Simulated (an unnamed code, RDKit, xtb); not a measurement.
# Isomers of CH10N2OSi3, a sample narrowed down

A sample of isomers of CH10N2OSi3 is drawn. Aim: find which of them has the lowest free energy at 298.15 K, then its properties. The sample is small against all isomers, and the most stable one of this formula need not be in it.

Plan: many cheap relaxations first (GFN2-xTB), then density-functional screening, relaxation at r2SCAN-D4/def2-SVP, vibrations (at GFN2-xTB) and a final energy. The numbers are computed, not measured.

## Step 1: Possible bonding patterns

Isomers were taken from a list of plausible structures; this is a sample, not all of them. That gives 14 candidates.

| label | SMILES | spin |
| --- | --- | --- |
| c019 | N[SiH2][SiH2][SiH2]C(N)=O | singlet |
| c027 | CN[Si@@H]1[SiH2]O[Si@H]1N | singlet |
| c088 | N[Si@H]1CO[SiH2][SiH2]N1 | singlet |
| c108 | N[Si@@H](C=O)N([SiH3])[SiH3] | singlet |
| c178 | O=CN[SiH2]N([SiH3])[SiH3] | singlet |
| c256 | CN[Si@@H]1[SiH2]O[Si@@H]1N | singlet |
| c300 | C=NN[SiH2][SiH2]O[SiH3] | singlet |
| c454 | N[Si@H]1N[SiH2]CO[SiH2]1 | singlet |
| c483 | NC(=O)[SiH2][SiH2]N[SiH3] | singlet |
| c485 | C[Si@@H]1N[Si@@H](O)N[SiH2]1 | singlet |
| c515 | CN1[SiH2][SiH2]O[Si@@H]1N | singlet |
| c540 | C[Si@@H]1N[Si@H](O)N[SiH2]1 | singlet |
| c636 | NC(=O)[SiH2]N([SiH3])[SiH3] | singlet |
| c743 | N[SiH2]O[Si@@H]1CN[SiH2]1 | singlet |

Candidates are built by distance geometry, with a force field where one applies, in up to four conformers (letters a to d).

## Step 2: Search with GFN2-xTB

All 52 starts are relaxed the same way. One of them, c088b (taken from a list of plausible isomers, embedded by distance geometry and MMFF94), in full:

The input, start.xyz:

```xyz
17
c088b
C     -0.773885     1.315529    -1.750917
N     -1.543849     1.551694     1.132055
N     -0.344839    -0.576759     0.579404
O     -0.421413     0.517061    -2.922844
Si    -1.432787     0.462019    -0.150287
Si     0.645780    -0.768873    -2.765910
Si     0.081170    -1.791257    -0.629420
H     -0.628559     1.737538     1.514170
H     -1.939634     1.015426     1.929870
H     -2.746315    -0.175121    -0.382218
H      0.116892     1.869040    -1.513395
H     -1.476395     2.005267    -2.103039
H      0.518926    -1.732505    -3.859172
H      1.987093    -0.175630    -2.625320
H      1.276747    -2.490187    -0.096738
H     -1.091256    -2.710670    -0.814781
H      0.550226    -0.153348     0.763177
```

On the command line:

```
xtb start.xyz --gfn 2 --opt
```

Standard output, cut to the lines that bear on the results:

```text
* xtb version 6.7.1
[...]
          :  # basis functions                  56          :
[...]
          :  # electrons                        42          :
[...]
          :  Hamiltonian                  GFN2-xTB          :
[...]
          :  net charge                          0          :
          :  unpaired electrons                  0          :
[...]
   *** convergence criteria satisfied after 14 iterations ***
[...]
   *** GEOMETRY OPTIMIZATION CONVERGED AFTER 33 ITERATIONS ***
[...]
   *** convergence criteria satisfied after 3 iterations ***
[...]
         ::                     SUMMARY                     ::
         :::::::::::::::::::::::::::::::::::::::::::::::::::::
         :: total energy             -22.436758513638 Eh    ::
         :: gradient norm              0.000672408503 Eh/a0 ::
         :: HOMO-LUMO gap              4.315166419366 eV    ::
         ::.................................................::
         :: SCC energy               -22.654671813969 Eh    ::
         :: -> isotropic ES            0.077977352776 Eh    ::
         :: -> anisotropic ES          0.002696623299 Eh    ::
         :: -> anisotropic XC          0.000557118194 Eh    ::
         :: -> dispersion             -0.014896886961 Eh    ::
         :: repulsion energy           0.217913300331 Eh    ::
         :: add. restraining           0.000000000000 Eh    ::
         :: total charge               0.000000000000 e     ::
         :::::::::::::::::::::::::::::::::::::::::::::::::::::
[...]
        21        2.0000           -0.3505572              -9.5391 (HOMO)
        22                         -0.1919777              -5.2240 (LUMO)
[...]
     #   Z          covCN         q      C6AA      α(0)
     1   6          3.632    -0.023    21.394     6.659
     2   7          2.541    -0.424    31.093     8.281
     3   7          2.499    -0.452    31.910     8.389
     4   8          1.623    -0.396    20.790     6.154
     5  14          3.509     0.512    99.929    19.324
     6  14          3.612     0.437    99.497    19.149
     7  14          3.668     0.416    99.472    19.113
     8   1          0.861     0.159     1.341     1.814
     9   1          0.861     0.148     1.414     1.863
    10   1          0.918    -0.078     4.849     3.444
    11   1          0.924     0.000     3.055     2.733
    12   1          0.924     0.016     2.787     2.611
    13   1          0.919    -0.114     6.095     3.861
    14   1          0.914    -0.115     6.116     3.868
[...]
     #   Z sym  total        # sym  WBO       # sym  WBO       # sym  WBO
 ---------------------------------------------------------------------------
     1   6      3.903 --    12      0.989     4      0.987    11      0.987
                             5      0.824
     2   7      3.175 --     5      1.107     9      0.973     8      0.963
     3   7      3.275 --     5      1.093     7      1.023    17      0.965
     4   8      2.264 --     6      1.201     1      0.987
     5  14      3.917 --     2      1.107     3      1.093    10      0.869
                             1      0.824
     6  14      3.883 --     4      1.201    14      0.885    13      0.883
                             7      0.812
     7  14      3.717 --     3      1.023    15      0.886    16      0.884
                             6      0.812
     8   1      0.975 --     2      0.963
     9   1      0.978 --     2      0.973
[...]
molecular dipole:
                 x           y           z       tot (Debye)
 q only:        0.111      -0.347       0.918
   full:        0.153       0.083       1.040       2.680
molecular quadrupole (traceless):
[...]
          | TOTAL ENERGY              -22.436758513638 Eh   |
          | GRADIENT NORM               0.000672408503 Eh/α |
          | HOMO-LUMO GAP               4.315166419366 eV   |
           -------------------------------------------------
[...]
```

## Step 3: Distinct minima at GFN2-xTB

52 of the 52 relaxations converged; 7 ended on a minimum already found. 45 distinct structures remain, the lowest 22 here:

| label | start | SMILES after | spin | energy (kcal/mol) |
| --- | --- | --- | --- | --- |
| c515c | drawn | CN1[SiH2][SiH2]O[Si@@H]1N | singlet | 0.0 |
| c515a | drawn | CN1[SiH2][SiH2]O[Si@@H]1N | singlet | 0.3 |
| c515b | drawn | CN1[SiH2][SiH2]O[Si@@H]1N | singlet | 0.7 |
| c485d | drawn | C[Si@@H]1N[Si@@H](O)N[SiH2]1 | singlet | 18.3 |
| c540d | drawn | C[Si@@H]1N[Si@H](O)N[SiH2]1 | singlet | 18.4 |
| c485a | drawn | C[Si@@H]1N[Si@@H](O)N[SiH2]1 | singlet | 19.9 |
| c540b | drawn | C[Si@@H]1N[Si@H](O)N[SiH2]1 | singlet | 20.0 |
| c743d | drawn | N[SiH2]O[Si@@H]1CN[SiH2]1 | singlet | 31.3 |
| c743c | drawn | N[SiH2]O[Si@@H]1CN[SiH2]1 | singlet | 31.8 |
| c743a | drawn | N[SiH2]O[Si@@H]1CN[SiH2]1 | singlet | 32.1 |
| c743b | drawn | N[SiH2]O[Si@@H]1CN[SiH2]1 | singlet | 32.3 |
| c178a | drawn | O=CN[SiH2]N([SiH3])[SiH3] | singlet | 32.9 |
| c178c | drawn | O=CN[SiH2]N([SiH3])[SiH3] | singlet | 33.2 |
| c178b | drawn | O=CN[SiH2]N([SiH3])[SiH3] | singlet | 33.4 |
| c454d | drawn | N[Si@H]1N[SiH2]CO[SiH2]1 | singlet | 37.0 |
| c454b | drawn | N[Si@H]1N[SiH2]CO[SiH2]1 | singlet | 37.1 |
| c454c | drawn | N[Si@H]1N[SiH2]CO[SiH2]1 | singlet | 37.1 |
| c454a | drawn | N[Si@H]1N[SiH2]CO[SiH2]1 | singlet | 37.2 |
| c088b | drawn | N[Si@H]1CO[SiH2][SiH2]N1 | singlet | 37.6 |
| c088a | drawn | N[Si@H]1CO[SiH2][SiH2]N1 | singlet | 37.8 |
| c088c | drawn | N[Si@H]1CO[SiH2][SiH2]N1 | singlet | 38.7 |
| c300d | drawn | C=NN[SiH2][SiH2]O[SiH3] | singlet | 45.8 |

## Step 4: Second filter: single points

A choice of the minima (the low ones first, few conformers of a pattern, up to a cap) and the lowest that fell apart get a single point at r2SCAN-D4/def2-SVP on the tight-binding geometry, and one at HF/STO-3G for comparison. The lowest singlets are also tried as triplets at the same geometry (label ending in t). Within 30 kcal/mol but not screened, among others: c515b. The first, c515c:

The input, input.yaml:

```yaml
crystal:
  periodic: [false, false, false]
  atoms:
    - {symbol: C, position_ang: [0.821333, -0.886294, -1.622359]}
    - {symbol: "N", position_ang: [0.042930, -0.142072, -0.661136]}
    - {symbol: "N", position_ang: [-2.575078, -1.142337, -1.145143]}
    - {symbol: O, position_ang: [-2.112474, 1.094492, 0.272964]}
    - {symbol: Si, position_ang: [0.656872, 0.187004, 0.936832]}
    - {symbol: Si, position_ang: [-1.220290, 1.320694, 1.631132]}
    - {symbol: Si, position_ang: [-1.598766, 0.271557, -1.033946]}
    - {symbol: H, position_ang: [0.538542, -0.603693, -2.636869]}
    - {symbol: H, position_ang: [0.666018, -1.964514, -1.513241]}
    - {symbol: H, position_ang: [1.883393, -0.681448, -1.487662]}
    - {symbol: H, position_ang: [1.932648, 0.904966, 0.747874]}
    - {symbol: H, position_ang: [0.994756, -1.084444, 1.607164]}
    - {symbol: H, position_ang: [-1.159580, 2.778551, 1.780934]}
    - {symbol: H, position_ang: [-2.039530, 0.754370, 2.706812]}
    - {symbol: H, position_ang: [-1.631571, 1.208182, -2.157737]}
    - {symbol: H, position_ang: [-3.571032, -1.029943, -1.047370]}
    - {symbol: H, position_ang: [-2.372685, -1.808992, -1.870572]}
basis:
  gaussian: {orbitals: def2-SVP}
scf: {lower_state_search: off}
hamiltonian: {xc: r2scan, dispersion: d4}
```

On the command line:

```
dft run input.yaml --threads 4 --pin off --max-ram 7830MiB --events-out events.jsonl --progress --plain --runs-dir runs
```

Standard output, cut to the lines that bear on the results:

```text
Warning: RAYON_NUM_THREADS=4 ignored (pool sized by the plan → 4); use --threads N
Functional definition: r2SCAN
  name "r2SCAN"
[...]
1813 factors; their error is unknown
[...]
mean field -29846.00236318 eV, -1096.8203565000 hartree, gradient 4.4e-6 eV, S^2 0.000000; 0 other end points of the search recorded, 0 dependent functions left out
reference -29846.00237654 eV, -1096.8203569910 hartree; 40, 40 occupied and 120, 120 virtual orbitals, 1813 factors
Total energy: -29846.14146251 eV, -1096.8254683061 hartree
Checks for a lower state left out: stability, starts, cluster_reference, orbital_swaps, neighbouring_geometries, increment
```

It took 2.7 s on 4 threads of Arm Neoverse V1, shared host; peak memory 0.23 GiB.

Relative energies in kcal/mol, each column from its lowest structure that stays in one piece:

| label | SMILES | spin | GFN2-xTB | HF/STO-3G | r2SCAN-D4/def2-SVP |
| --- | --- | --- | --- | --- | --- |
| c485d | C[Si@@H]1N[Si@@H](O)N[SiH2]1 | singlet | 18.3 | 0.0 | 0.0 |
| c540d | C[Si@@H]1N[Si@H](O)N[SiH2]1 | singlet | 18.4 | 0.3 | 0.4 |
| c485a | C[Si@@H]1N[Si@@H](O)N[SiH2]1 | singlet | 19.9 | 2.3 | 2.6 |
| c540b | C[Si@@H]1N[Si@H](O)N[SiH2]1 | singlet | 20.0 | 2.7 | 3.0 |
| c515a | CN1[SiH2][SiH2]O[Si@@H]1N | singlet | 0.3 | 13.5 | 11.7 |
| c515c | CN1[SiH2][SiH2]O[Si@@H]1N | singlet | 0.0 | 16.3 | 15.2 |
| c485dt | C[Si@@H]1N[Si@@H](O)N[SiH2]1 | triplet | – | – | 124.2 |

Measured from c485d, GFN2-xTB misplaces c515c by 34 kcal/mol against r2SCAN-D4/def2-SVP, so minima dropped on its energies alone could hide the lowest isomer.

## Step 5: Third filter: density-functional geometries

3 candidates are relaxed at r2SCAN-D4/def2-SVP (chosen among the lowest in one piece, one conformer a pattern). The first, c485d:

The input, input.yaml:

```yaml
crystal:
  periodic: [false, false, false]
  atoms:
    - {symbol: C, position_ang: [-1.067591, 1.688773, 0.319090]}
    - {symbol: "N", position_ang: [-1.938042, -1.164220, -0.000387]}
    - {symbol: N, position_ang: [0.052739, -2.589287, 1.030590]}
    - {symbol: O, position_ang: [-2.320366, -3.927834, 0.360422]}
    - {symbol: Si, position_ang: [-0.672816, -0.034664, -0.387560]}
    - {symbol: Si, position_ang: [-1.676793, -2.567991, 0.976235]}
    - {symbol: Si, position_ang: [1.031150, -1.222441, 0.598764]}
    - {symbol: H, position_ang: [-0.297042, 2.402112, 0.043354]}
    - {symbol: H, position_ang: [-2.011216, 2.065971, -0.064551]}
    - {symbol: H, position_ang: [-1.134862, 1.675943, 1.403303]}
    - {symbol: H, position_ang: [-0.664466, 0.092911, -1.864357]}
    - {symbol: H, position_ang: [-2.889730, -0.956529, -0.252362]}
    - {symbol: H, position_ang: [-2.326770, -2.519356, 2.279034]}
    - {symbol: H, position_ang: [-2.074213, -4.223967, -0.512102]}
    - {symbol: H, position_ang: [0.481061, -3.380664, 1.480372]}
    - {symbol: H, position_ang: [2.124707, -1.736715, -0.243819]}
    - {symbol: H, position_ang: [1.665881, -0.669737, 1.811360]}
basis:
  gaussian:
    orbitals: def2-SVP
magnetization:
  spin_polarized: false
hamiltonian:
  xc: r2scan
  dispersion: d4
scf:
  lower_state_search: off
relax:
  f_tol: 0.006
```

On the command line:

```
dft run input.yaml --threads 4 --pin off --max-ram 7830MiB --events-out events.jsonl --progress --plain --runs-dir runs
```

Standard output, cut to the lines that bear on the results:

```text
Warning: RAYON_NUM_THREADS=4 ignored (pool sized by the plan → 4); use --threads N
[...]
[... 2 set-up lines as earlier in the session ...]
[...]
1813 factors; their error is unknown
[...]
mean field -29846.66827449 eV, -1096.8448282892 hartree, gradient 5.7e-6 eV, S^2 0.000000; 0 other end points of the search recorded, 0 dependent functions left out
[...]
reference -29846.66828793 eV, -1096.8448287830 hartree; 40, 40 occupied and 120, 120 virtual orbitals, 1813 factors
relax step   1: F+E_penalty+E_count = -29846.80183712 eV  Δ(F+E_penalty+E_count) = +0.000e0 eV  max|allowed force component| = 9.877e-1 eV/Å  Δτ_max = 0.0000 Å  (19 SCF iters, accepted)
[...]
relax step   3: F+E_penalty+E_count = -29847.00770401 eV  Δ(F+E_penalty+E_count) = -1.768e-2 eV  max|allowed force component| = 2.964e-1 eV/Å  Δτ_max = 0.0463 Å  (19 SCF iters, accepted)
[...]
Atom 8 at    -1.948216     2.139362    -0.044181 Å, force     0.000247    -0.000195     0.000353 eV/Å
Atom 9 at    -1.064166     1.651727     1.426723 Å, force    -0.000048     0.000370    -0.000036 eV/Å
Atom 10 at    -0.656819     0.109290    -1.883372 Å, force     0.000117    -0.000106    -0.000165 eV/Å
Atom 11 at    -2.981505    -0.986184    -0.218995 Å, force     0.000105     0.000028    -0.000216 eV/Å
Atom 12 at    -2.465384    -2.655106     2.270914 Å, force     0.000052     0.000124     0.000120 eV/Å
Atom 13 at    -1.881007    -4.164517    -0.628887 Å, force     0.000048    -0.000066     0.000151 eV/Å
Atom 14 at     0.433339    -3.301456     1.756407 Å, force     0.000313    -0.000513     0.000323 eV/Å
Atom 15 at     2.043226    -1.750627    -0.393737 Å, force     0.000100     0.000238    -0.000110 eV/Å
Atom 16 at     1.747164    -0.528898     1.646347 Å, force     0.000148    -0.000034    -0.000058 eV/Å
Dipole moment:     0.027025     0.132371    -0.143804 e Å
Checks for a lower state left out: stability, starts, cluster_reference, orbital_swaps, neighbouring_geometries, increment
```

It took 34 s on 4 threads of Arm Neoverse V1, shared host; peak memory 0.24 GiB.

Energy change by step (eV): 0.0000, -0.1882, -0.2059, -0.2122, -0.2162, -0.2198, -0.2203, -0.2204, -0.2204, -0.2204, -0.2204.

After the run. Some bond lengths: C1–Si5 1.880 Å, N2–Si5 1.756 Å, N2–Si6 1.738 Å, N3–Si6 1.738 Å, O4–Si6 1.666 Å, N3–Si7 1.753 Å, Si5–Si7 2.355 Å, C1–H8 1.103 Å, C1–H9 1.103 Å, C1–H10 1.101 Å, Si5–H11 1.502 Å, N2–H12 1.019 Å, Si6–H13 1.485 Å, O4–H14 0.966 Å, N3–H15 1.018 Å, Si7–H16 1.500 Å. Some angles: C1–Si5–N2 113.3°, C1–Si5–Si7 115.0°, N2–Si5–Si7 95.3°, Si5–N2–Si6 123.3°, N2–Si6–N3 102.5°, N2–Si6–O4 113.3°, N3–Si6–O4 113.5°, Si6–N3–Si7 122.6°, N3–Si7–Si5 96.3°, C1–Si5–H11 107.6°.

## Step 6: After refinement

| label | spin | r2SCAN-D4/def2-SVP (kcal/mol) | r2SCAN-D4/def2-SVP, relaxed (kcal/mol) | time |
| --- | --- | --- | --- | --- |
| c485d | singlet | 0.0 | 0.0 | 34 s |
| c540d | singlet | 0.4 | 0.1 | 39 s |
| c515a | singlet | 11.7 | 9.8 | 29 s |

c485d: Some bond lengths: C1–Si5 1.880 Å, N2–Si5 1.756 Å, N2–Si6 1.738 Å, N3–Si6 1.738 Å, O4–Si6 1.666 Å, N3–Si7 1.753 Å, Si5–Si7 2.355 Å, C1–H8 1.103 Å, C1–H9 1.103 Å, C1–H10 1.101 Å, Si5–H11 1.502 Å, N2–H12 1.019 Å, Si6–H13 1.485 Å, O4–H14 0.966 Å, N3–H15 1.018 Å, Si7–H16 1.500 Å. Some angles: C1–Si5–N2 113.3°, C1–Si5–Si7 115.0°, N2–Si5–Si7 95.3°, Si5–N2–Si6 123.3°, N2–Si6–N3 102.5°, N2–Si6–O4 113.3°, N3–Si6–O4 113.5°, Si6–N3–Si7 122.6°, N3–Si7–Si5 96.3°, C1–Si5–H11 107.6°.

c540d: Some bond lengths: C1–Si5 1.881 Å, N2–Si5 1.756 Å, N2–Si6 1.738 Å, N3–Si6 1.739 Å, O4–Si6 1.666 Å, N3–Si7 1.753 Å, Si5–Si7 2.355 Å, C1–H8 1.102 Å, C1–H9 1.103 Å, C1–H10 1.103 Å, Si5–H11 1.501 Å, N2–H12 1.019 Å, Si6–H13 1.485 Å, O4–H14 0.965 Å, N3–H15 1.018 Å, Si7–H16 1.500 Å. Some angles: C1–Si5–N2 113.1°, C1–Si5–Si7 114.9°, N2–Si5–Si7 95.4°, Si5–N2–Si6 123.3°, N2–Si6–N3 102.5°, N2–Si6–O4 113.6°, N3–Si6–O4 113.1°, Si6–N3–Si7 122.5°, N3–Si7–Si5 96.3°, C1–Si5–H11 107.5°.

c515a: Some bond lengths: C1–N2 1.465 Å, N2–Si5 1.758 Å, O4–Si6 1.679 Å, Si5–Si6 2.354 Å, N2–Si7 1.748 Å, N3–Si7 1.713 Å, O4–Si7 1.677 Å, C1–H8 1.106 Å, C1–H9 1.102 Å, C1–H10 1.105 Å, Si5–H11 1.501 Å, Si5–H12 1.502 Å, Si6–H13 1.495 Å, Si6–H14 1.494 Å, Si7–H15 1.488 Å, N3–H16 1.015 Å. Some angles: C1–N2–Si5 119.9°, C1–N2–Si7 119.7°, Si5–N2–Si7 120.4°, N2–Si5–Si6 94.9°, O4–Si6–Si5 96.3°, Si6–O4–Si7 124.3°, N2–Si7–N3 109.1°, N2–Si7–O4 103.6°, N3–Si7–O4 116.1°, N2–C1–H8 112.4°.

## Step 7: Are they minima? Harmonic frequencies

The lowest few in one piece go on as finalists. In this search the thermal terms come from GFN2-xTB at its own nearest minimum. The first, c485d:

The input, start.xyz:

```xyz
17
c485d
C     -1.013548     1.686710     0.326983
N     -2.019239    -1.167368     0.062212
N      0.006480    -2.559638     1.204708
O     -2.258056    -3.994927     0.243734
Si    -0.759488    -0.031988    -0.391890
Si    -1.717915    -2.606300     0.988961
Si     1.001721    -1.263537     0.570247
H     -0.184956     2.355764     0.041213
H     -1.948216     2.139362    -0.044181
H     -1.064166     1.651727     1.426723
H     -0.656819     0.109290    -1.883372
H     -2.981505    -0.986184    -0.218995
H     -2.465384    -2.655106     2.270914
H     -1.881007    -4.164517    -0.628887
H      0.433339    -3.301456     1.756407
H      2.043226    -1.750627    -0.393737
H      1.747164    -0.528898     1.646347
```

On the command line:

```
xtb start.xyz --gfn 2 --ohess tight
```

Standard output, cut to the lines that bear on the results:

```text
* xtb version 6.7.1
[...]
          :  # basis functions                  56          :
[...]
          :  # electrons                        42          :
[...]
          :  Hamiltonian                  GFN2-xTB          :
[...]
          :  net charge                          0          :
          :  unpaired electrons                  0          :
[...]
   *** convergence criteria satisfied after 14 iterations ***
[...]
   *** GEOMETRY OPTIMIZATION CONVERGED AFTER 14 ITERATIONS ***
[...]
   *** convergence criteria satisfied after 3 iterations ***
[...]
         ::                     SUMMARY                     ::
         :::::::::::::::::::::::::::::::::::::::::::::::::::::
         :: total energy             -22.467522464226 Eh    ::
         :: gradient norm              0.000167206540 Eh/a0 ::
         :: HOMO-LUMO gap              4.532233441644 eV    ::
         ::.................................................::
         :: SCC energy               -22.702330850161 Eh    ::
         :: -> isotropic ES            0.088726368658 Eh    ::
         :: -> anisotropic ES          0.003363400187 Eh    ::
         :: -> anisotropic XC          0.002905908094 Eh    ::
         :: -> dispersion             -0.014386134033 Eh    ::
         :: repulsion energy           0.234808385935 Eh    ::
         :: add. restraining           0.000000000000 Eh    ::
         :: total charge               0.000000000000 e     ::
         :::::::::::::::::::::::::::::::::::::::::::::::::::::
[...]
        21        2.0000           -0.3497541              -9.5173 (HOMO)
        22                         -0.1831977              -4.9851 (LUMO)
[...]
molecular dipole:
                 x           y           z       tot (Debye)
 q only:        0.348       0.100      -0.385
   full:        0.089       0.124      -0.320       0.902
molecular quadrupole (traceless):
[...]
          | TOTAL ENERGY              -22.467522464247 Eh   |
          | TOTAL ENTHALPY            -22.339597676621 Eh   |
          | TOTAL FREE ENERGY         -22.388638262802 Eh   |
          | GRADIENT NORM               0.000167106835 Eh/α |
[...]
```

## Step 8: Thermal terms of the finalists

As xtb prints them, at 298.15 K, with its own treatment of low modes:

| label | SMILES | spin | lowest mode (cm⁻¹) | zero-point (kcal/mol) | G − E (kcal/mol) |
| --- | --- | --- | --- | --- | --- |
| c485d | C[Si@@H]1N[Si@@H](O)N[SiH2]1 | singlet | 52 | 72.4 | 49.5 |
| c540d | C[Si@@H]1N[Si@H](O)N[SiH2]1 | singlet | 58 | 72.4 | 49.5 |
| c515a | CN1[SiH2][SiH2]O[Si@@H]1N | singlet | 66 | 71.9 | 49.2 |

(Part 1 of 2 ends here.)
